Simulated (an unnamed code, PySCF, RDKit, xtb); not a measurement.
# Solving C2H5K, step by step, part 2 of 2

Given the formula C2H5K and nothing else, which arrangement of the atoms is the most stable in the gas at 298.15 K, and what are its properties?

xtb, the unnamed code and PySCF; isolated molecules.

**13. Density, orbitals and dipole (PBE0/def2-TZVPD)**

Contents of input.yaml:

```yaml
crystal:
  periodic: [false, false, false]
  atoms:
    - {symbol: C, position_ang: [-0.568563, 0.158638, 1.117149]}
    - {symbol: C, position_ang: [-0.431413, 0.075487, -0.398649]}
    - {symbol: K, position_ang: [2.116621, 0.022117, -1.332837]}
    - {symbol: H, position_ang: [-0.088840, 1.063781, 1.534133]}
    - {symbol: H, position_ang: [-0.952172, 0.931712, -0.871118]}
    - {symbol: H, position_ang: [-1.617123, 0.180177, 1.491941]}
    - {symbol: H, position_ang: [-0.090546, -0.696497, 1.630503]}
    - {symbol: H, position_ang: [-0.953705, -0.826314, -0.774822]}
basis:
  gaussian:
    orbitals: def2-TZVPD
output: {forces: true, orbitals: {seedname: orbitals}}
hamiltonian:
  xc: {name: PBE0}
```

The run is started by

```sh
$ dft run input.yaml --threads 2 --pin off --max-ram 4350MiB --events-out events.jsonl --progress --plain --runs-dir runs
```

The log of the run (excerpt; [...] marks lines left out):

```text
Warning: RAYON_NUM_THREADS=2 ignored (pool sized by the plan → 2); use --threads N
Functional definition: PBE0
  name "PBE0"
[...]
978 factors; their error is unknown
[...]
mean field -18472.44920021 eV, -678.8499870319 hartree, gradient 1.2e-5 eV, S^2 0.000000; 0 other end points of the search recorded, 0 dependent functions left out
[...]
reference -18472.44923951 eV, -678.8499884762 hartree; 18, 18 occupied and 137, 137 virtual orbitals, 978 factors
[...]
Atom 3 at    -0.088840     1.063781     1.534133 Å, force    -0.106363    -0.210407    -0.121972 eV/Å
Atom 4 at    -0.952172     0.931712    -0.871118 Å, force     0.139571    -0.187100     0.110388 eV/Å
Atom 5 at    -1.617123     0.180177     1.491941 Å, force     0.238920    -0.005470    -0.095364 eV/Å
Atom 6 at    -0.090546    -0.696497     1.630503 Å, force    -0.105951     0.196039    -0.144116 eV/Å
Atom 7 at    -0.953705    -0.826314    -0.774822 Å, force     0.139892     0.197841     0.089367 eV/Å
Dipole moment:     1.403189    -0.033944    -0.597665 e Å
```

Wall time 6 s (2 threads of Intel Xeon at 2.50GHz (Skylake/Cascade Lake), shared host).

**14. Frequencies after a tight-binding relaxation (GFN2-xTB)**

Contents of start.xyz:

```xyz
8
c957
C     -0.568563     0.158638     1.117149
C     -0.431413     0.075487    -0.398649
K      2.116621     0.022117    -1.332837
H     -0.088840     1.063781     1.534133
H     -0.952172     0.931712    -0.871118
H     -1.617123     0.180177     1.491941
H     -0.090546    -0.696497     1.630503
H     -0.953705    -0.826314    -0.774822
```

The run is started by

```sh
$ xtb start.xyz --gfn 2 --ohess tight
```

The log of the run (excerpt; [...] marks lines left out):

```text
[...]
         ::                     SUMMARY                     ::
         :::::::::::::::::::::::::::::::::::::::::::::::::::::
         :: total energy              -6.970855559904 Eh    ::
         :: gradient norm              0.000075580224 Eh/a0 ::
         :: HOMO-LUMO gap              1.252959331239 eV    ::
         ::.................................................::
         :: SCC energy                -7.067528317245 Eh    ::
         :: -> isotropic ES            0.036321809538 Eh    ::
         :: -> anisotropic ES          0.003726155572 Eh    ::
         :: -> anisotropic XC          0.004346028607 Eh    ::
         :: -> dispersion             -0.002933337157 Eh    ::
         :: repulsion energy           0.096672757341 Eh    ::
         :: add. restraining           0.000000000000 Eh    ::
         :: total charge               0.000000000000 e     ::
         :::::::::::::::::::::::::::::::::::::::::::::::::::::
[...]
          | TOTAL ENERGY               -6.970855559902 Eh   |
          | TOTAL ENTHALPY             -6.903797848081 Eh   |
          | TOTAL FREE ENERGY          -6.938276564023 Eh   |
          | GRADIENT NORM               0.000075619627 Eh/α |
[...]
```

**15. Electronic excitations (TD-CAM-B3LYP/def2-SVPD)**

An in-house driver calls PySCF's response routines at TD-CAM-B3LYP/def2-SVPD; it has no typed input.

The log of the run:

```text
coarse grid: 7688 points
cycle   1  E = -678.8427174325  dE = -6.464e-02  |g| = 4.945e-01  |ddm| = 3.009e+00
cycle   2  E = -678.5578053727  dE =  2.849e-01  |g| = 9.655e-01  |ddm| = 2.050e+00
cycle   3  E = -678.9211851755  dE = -3.634e-01  |g| = 9.230e-02  |ddm| = 1.535e+00
cycle   4  E = -678.9241842396  dE = -2.999e-03  |g| = 3.253e-02  |ddm| = 2.774e-01
cycle   5  E = -678.9244845738  dE = -3.003e-04  |g| = 7.286e-03  |ddm| = 5.990e-02
cycle   6  E = -678.9245092435  dE = -2.467e-05  |g| = 1.955e-03  |ddm| = 2.331e-02
cycle   7  E = -678.9245124255  dE = -3.182e-06  |g| = 5.397e-04  |ddm| = 8.414e-03
final grid: 61960 points
cycle   8  E = -678.9322311998  dE = -1.121e-05  |g| = 1.737e-03  |ddm| = 2.737e-02
cycle   9  E = -678.9322310519  dE =  1.479e-07  |g| = 1.960e-03  |ddm| = 5.540e-03
cycle  10  E = -678.9322321063  dE = -1.054e-06  |g| = 1.967e-04  |ddm| = 2.544e-03
cycle  11  E = -678.9322321177  dE = -1.138e-08  |g| = 1.250e-04  |ddm| = 4.986e-04
cycle  12  E = -678.9322321226  dE = -4.968e-09  |g| = 1.342e-05  |ddm| = 2.111e-04
cycle  13  E = -678.9322321229  dE = -2.625e-10  |g| = 4.266e-06  |ddm| = 6.567e-05
converged SCF energy = -678.9322321229

Static polarisability (au): isotropic 88.814, principal 60.543 62.629 143.270

Singlet excitations
state   eV       nm        f      main configurations
  1   2.1296    582.2   0.19026   H->L 0.95
  2   2.8120    440.9   0.06656   H->L+1 0.71, H->L+2 0.24
  3   2.8245    439.0   0.06765   H->L+2 0.72, H->L+1 0.24
  4   3.1205    397.3   0.01419   H->L+3 0.90
  5   3.9338    315.2   0.03899   H->L+4 0.94
  6   4.7783    259.5   0.03395   H->L+7 0.67, H->L+6 0.17
  7   4.8008    258.3   0.03607   H->L+5 0.65, H->L+7 0.17, H->L+6 0.12
  8   4.8233    257.1   0.04091   H->L+6 0.66, H->L+5 0.23

Triplet excitations (Tamm-Dancoff, eV): 1.2877 2.8378 2.8542
```

The roots found:

```
excited state  energy (eV)  strength
            1        2.130    0.1903
            2        2.812    0.0666
            3        2.825    0.0677
            4        3.120    0.0142
            5        3.934    0.0390
            6        4.778    0.0340
            7        4.801    0.0361
            8        4.823    0.0409
```

**16. NMR shieldings (GIAO PBE0/pcSseg-1)**

An in-house driver calls PySCF's response routines at GIAO PBE0/pcSseg-1; it has no typed input.

The log of the run:

```text
coarse grid: 7688 points
cycle   1  E = -678.6326063150  dE = -6.137e-02  |g| = 5.790e-01  |ddm| = 2.336e+00
cycle   2  E = -677.8504205501  dE =  7.822e-01  |g| = 1.321e+00  |ddm| = 2.493e+00
cycle   3  E = -678.7234756198  dE = -8.731e-01  |g| = 2.241e-01  |ddm| = 2.347e+00
cycle   4  E = -678.7383177523  dE = -1.484e-02  |g| = 1.012e-01  |ddm| = 3.247e-01
cycle   5  E = -678.7419918068  dE = -3.674e-03  |g| = 1.850e-02  |ddm| = 2.054e-01
cycle   6  E = -678.7420476255  dE = -5.582e-05  |g| = 1.366e-02  |ddm| = 4.146e-02
cycle   7  E = -678.7420976016  dE = -4.998e-05  |g| = 3.625e-03  |ddm| = 1.472e-02
cycle   8  E = -678.7421013055  dE = -3.704e-06  |g| = 1.129e-03  |ddm| = 4.253e-03
final grid: 61960 points
cycle   9  E = -678.7461071405  dE = -1.072e-05  |g| = 4.860e-03  |ddm| = 1.213e-02
cycle  10  E = -678.7460970714  dE =  1.007e-05  |g| = 7.377e-03  |ddm| = 1.487e-02
cycle  11  E = -678.7461127323  dE = -1.566e-05  |g| = 1.207e-03  |ddm| = 1.135e-02
cycle  12  E = -678.7461131343  dE = -4.020e-07  |g| = 2.292e-04  |ddm| = 1.788e-03
cycle  13  E = -678.7461131464  dE = -1.211e-08  |g| = 2.794e-05  |ddm| = 1.936e-04
cycle  14  E = -678.7461131466  dE = -1.430e-10  |g| = 9.657e-06  |ddm| = 2.669e-05
converged SCF energy = -678.7461131466

GIAO shielding tensors (ppm)
atom      isotropic    diamagn.    paramagn.     s11        s22        s33       span
  0 C      159.821     242.976     -83.155    141.387    154.792    183.283     41.896
  1 C      173.921     241.324     -67.402    160.928    167.743    193.093     32.164
  2 K     1247.909    1327.504     -79.595   1192.973   1222.958   1327.796    134.823
  3 H       29.790      28.906       0.885     25.672     28.895     34.804      9.132
  4 H       31.131      29.023       2.107     27.688     30.544     35.160      7.472
  5 H       29.074      27.796       1.278     23.537     26.812     36.874     13.337
  6 H       29.791      28.983       0.807     25.673     28.894     34.804      9.132
  7 H       31.130      29.009       2.121     27.688     30.543     35.160      7.472
```

Isotropic shieldings, averaged over atoms that the bond graph makes equivalent (absolute, not shifts):

```
     atoms  shielding (ppm)
        C1            159.8
        C2            173.9
        K3           1247.9
H4, H6, H7            29.55
    H5, H8            31.13
```

**17. The cation at the same geometry (PBE0/def2-TZVPD)**

Contents of input.yaml:

```yaml
crystal:
  periodic: [false, false, false]
  atoms:
    - symbol: C
      position_ang: [-0.568563, 0.158638, 1.117149]
    - symbol: C
      position_ang: [-0.431413, 0.075487, -0.398649]
    - symbol: K
      position_ang: [2.116621, 0.022117, -1.332837]
    - symbol: H
      position_ang: [-0.088840, 1.063781, 1.534133]
    - symbol: H
      position_ang: [-0.952172, 0.931712, -0.871118]
    - symbol: H
      position_ang: [-1.617123, 0.180177, 1.491941]
    - symbol: H
      position_ang: [-0.090546, -0.696497, 1.630503]
    - symbol: H
      position_ang: [-0.953705, -0.826314, -0.774822]
basis:
  gaussian:
    orbitals: def2-TZVPD
total_charge: 1
magnetization:
  spin_polarized: true
  initial_magnetization: 1
hamiltonian:
  xc: pbe0
```

The run is started by

```sh
$ dft run input.yaml --threads 2 --pin off --max-ram 4350MiB --events-out events.jsonl --progress --plain --runs-dir runs
```

The log of the run (excerpt; [...] marks lines left out):

```text
Warning: RAYON_NUM_THREADS=2 ignored (pool sized by the plan → 2); use --threads N
[... 2 set-up lines as earlier in the session ...]
[...]
978 factors; their error is unknown
[...]
mean field -18467.23340027 eV, -678.6583099194 hartree, gradient 2.2e-5 eV, S^2 0.753756; 0 other end points of the search recorded, 0 dependent functions left out
reference -18467.23343846 eV, -678.6583113231 hartree; 18, 17 occupied and 137, 138 virtual orbitals, 978 factors
Total energy: -18467.23343846 eV, -678.6583113231 hartree
```

Run time: 7.8 s. Hardware: 2 threads of Intel Xeon at 2.50GHz (Skylake/Cascade Lake), shared host.

Difference from the parent: 5.22 eV.

**18. The anion at the same geometry (PBE0/def2-TZVPD)**

Contents of input.yaml:

```yaml
crystal:
  periodic: [false, false, false]
  atoms:
    - {symbol: C, position_ang: [-0.568563, 0.158638, 1.117149]}
    - {symbol: C, position_ang: [-0.431413, 0.075487, -0.398649]}
    - {symbol: K, position_ang: [2.116621, 0.022117, -1.332837]}
    - {symbol: H, position_ang: [-0.088840, 1.063781, 1.534133]}
    - {symbol: H, position_ang: [-0.952172, 0.931712, -0.871118]}
    - {symbol: H, position_ang: [-1.617123, 0.180177, 1.491941]}
    - {symbol: H, position_ang: [-0.090546, -0.696497, 1.630503]}
    - {symbol: H, position_ang: [-0.953705, -0.826314, -0.774822]}
basis:
  gaussian:
    orbitals: def2-TZVPD
total_charge: -1
magnetization:
  spin_polarized: true
  initial_magnetization: 1
hamiltonian:
  xc: {name: PBE0}
scf:
  lower_state_search: "off"
```

The run is started by

```sh
$ dft run input.yaml --threads 2 --pin off --max-ram 4350MiB --events-out events.jsonl --progress --plain --runs-dir runs
```

The log of the run (excerpt; [...] marks lines left out):

```text
Warning: RAYON_NUM_THREADS=2 ignored (pool sized by the plan → 2); use --threads N
[... 2 set-up lines as earlier in the session ...]
[...]
978 factors; their error is unknown
[...]
mean field -18472.80691018 eV, -678.8631326308 hartree, gradient 3.3e-6 eV, S^2 0.752047; 0 other end points of the search recorded, 0 dependent functions left out
reference -18472.80697401 eV, -678.8631349766 hartree; 19, 18 occupied and 136, 137 virtual orbitals, 978 factors
Total energy: -18472.80697401 eV, -678.8631349766 hartree
Checks for a lower state left out: stability, starts, cluster_reference, orbital_swaps, neighbouring_geometries, increment
```

It took 6.3 s on 2 threads of Intel Xeon at 2.50GHz (Skylake/Cascade Lake), shared host.

Parent less the species with the added electron: 0.36 eV.

**19. The triplet at the same geometry (PBE0/def2-TZVPD)**

Contents of input.yaml:

```yaml
crystal:
  periodic: [false, false, false]
  atoms:
    - symbol: C
      position_ang: [-0.568563, 0.158638, 1.117149]
    - symbol: C
      position_ang: [-0.431413, 0.075487, -0.398649]
    - symbol: K
      position_ang: [2.116621, 0.022117, -1.332837]
    - symbol: H
      position_ang: [-0.088840, 1.063781, 1.534133]
    - symbol: H
      position_ang: [-0.952172, 0.931712, -0.871118]
    - symbol: H
      position_ang: [-1.617123, 0.180177, 1.491941]
    - symbol: H
      position_ang: [-0.090546, -0.696497, 1.630503]
    - symbol: H
      position_ang: [-0.953705, -0.826314, -0.774822]
basis:
  gaussian:
    orbitals: def2-TZVPD
total_charge: 0
magnetization:
  spin_polarized: true
  initial_magnetization: 2
hamiltonian:
  xc: {name: PBE0}
```

The run is started by

```sh
$ dft run input.yaml --threads 2 --pin off --max-ram 4350MiB --events-out events.jsonl --progress --plain --runs-dir runs
```

The log of the run (excerpt; [...] marks lines left out):

```text
Warning: RAYON_NUM_THREADS=2 ignored (pool sized by the plan → 2); use --threads N
[... 2 set-up lines as earlier in the session ...]
[...]
978 factors; their error is unknown
[...]
mean field -18471.07514584 eV, -678.7994914653 hartree, gradient 1.7e-5 eV, S^2 2.003823; 2 other end points of the search recorded, 0 dependent functions left out
reference -18471.07520791 eV, -678.7994937464 hartree; 19, 17 occupied and 136, 138 virtual orbitals, 978 factors
Total energy: -18471.07520791 eV, -678.7994937464 hartree
```

It took 9.3 s on 2 threads of Intel Xeon at 2.50GHz (Skylake/Cascade Lake), shared host.

It lies 1.37 eV above the singlet.

**20. Stability of the closed-shell solution (PBE0/def2-SVP)**

Contents of calc.py:

```python
from pyscf import gto, dft

mol = gto.Mole()
mol.atom = '''
C     -0.568563     0.158638     1.117149
C     -0.431413     0.075487    -0.398649
K      2.116621     0.022117    -1.332837
H     -0.088840     1.063781     1.534133
H     -0.952172     0.931712    -0.871118
H     -1.617123     0.180177     1.491941
H     -0.090546    -0.696497     1.630503
H     -0.953705    -0.826314    -0.774822
'''
mol.spin = 0
mol.charge = 0
mol.max_memory = 3100
mol.basis = 'def2-svp'
mol.verbose = 3
mol.build()

myscf = dft.RKS(mol, xc='pbe0')
myscf = myscf.density_fit(auxbasis='def2-universal-jkfit')
myscf.max_cycle = 100
myscf.grids.level = 3
myscf.kernel()
if not myscf.converged:
    myscf = myscf.newton().run(myscf.mo_coeff, myscf.mo_occ)

etot = myscf.e_tot
print('E = %.10f Eh' % etot)
mo_i, mo_e, stable_i, stable_e = myscf.stability(internal=True, external=True, return_status=True)
print('stable: internal', stable_i, 'external', stable_e)
```

The run is started by

```sh
$ OMP_NUM_THREADS=2 python calc.py
```

The log of the run:

```text
converged SCF energy = -678.685424740652
E = -678.6854247407 Eh
<class 'pyscf.df.df_jk.DFRKS'> wavefunction is stable in the internal stability analysis
<class 'pyscf.df.df_jk.DFRKS'> wavefunction is stable in the real -> complex stability analysis
<class 'pyscf.df.df_jk.DFRKS'> wavefunction is stable in the RHF/RKS -> UHF/UKS stability analysis
stable: internal True external True
```

**21. Results**

This closing draws on all 2 parts.

| quantity | value |
| --- | --- |
| lowest structure found | C[CH2][K], singlet, Cs |
| next finalist | [CH2][CH2].[KH] ‡, singlet, 10.3 kcal/mol higher in G |
| share at equilibrium, among the finalists | 100.0 % |
| funnel | 12 starts, 7 minima at GFN2-xTB, 7 screening runs, 3 relaxed, 2 ranked |
| harmonic wavenumbers, lowest and highest (PBE0-D3(BJ)/def2-SVP) | 96 and 3077 cm⁻¹ |
| rotational constants, same geometry | 0.9582, 0.09377, 0.08821 cm⁻¹ |
| dipole moment (PBE0/def2-TZVPD) | 7.33 D |
| HOMO energy (PBE0/def2-TZVPD) | -3.54 eV |
| LUMO energy (PBE0/def2-TZVPD) | -1.20 eV |
| HOMO–LUMO gap (PBE0/def2-TZVPD) | 2.34 eV |
| lowest excitation (TD-CAM-B3LYP/def2-SVPD) | 2.13 eV (f = 0.190) |
| lowest triplet excitation, same level, Tamm-Dancoff | 1.29 eV |
| vertical ionisation energy | 5.22 eV |
| vertical electron affinity | 0.36 eV |
| vertical triplet less singlet | +1.37 eV |

**Reading.** `C[CH2][K]` comes out lowest. The margin of 10.3 kcal/mol over the next finalist is beyond the usual error of the last level; it says nothing of structures that weren't ranked. PBE0-D3(BJ)/def2-SVP, HF/def2-TZVPP and MP2/def2-TZVPP already put its bonding pattern lowest among the structures in one piece. A candidate that fell apart on refinement lay below the next finalist; fragments are not ranked, and their entropy would favour them further. Lowest found is not proven lowest: the search is finite, and each finalist counts with one conformer. Patterns outside the rules of the enumeration were met only by chance. Bonds to the alkali or alkaline-earth atom are largely ionic, and its place along soft bends is ill-defined. The lowest isomer need not be the one that is made and kept in a bottle, which depends on barriers.

‡ marks the bonded skeleton alone, with all bonds drawn single: no Lewis structure was assigned that passes a check against the bond lengths.
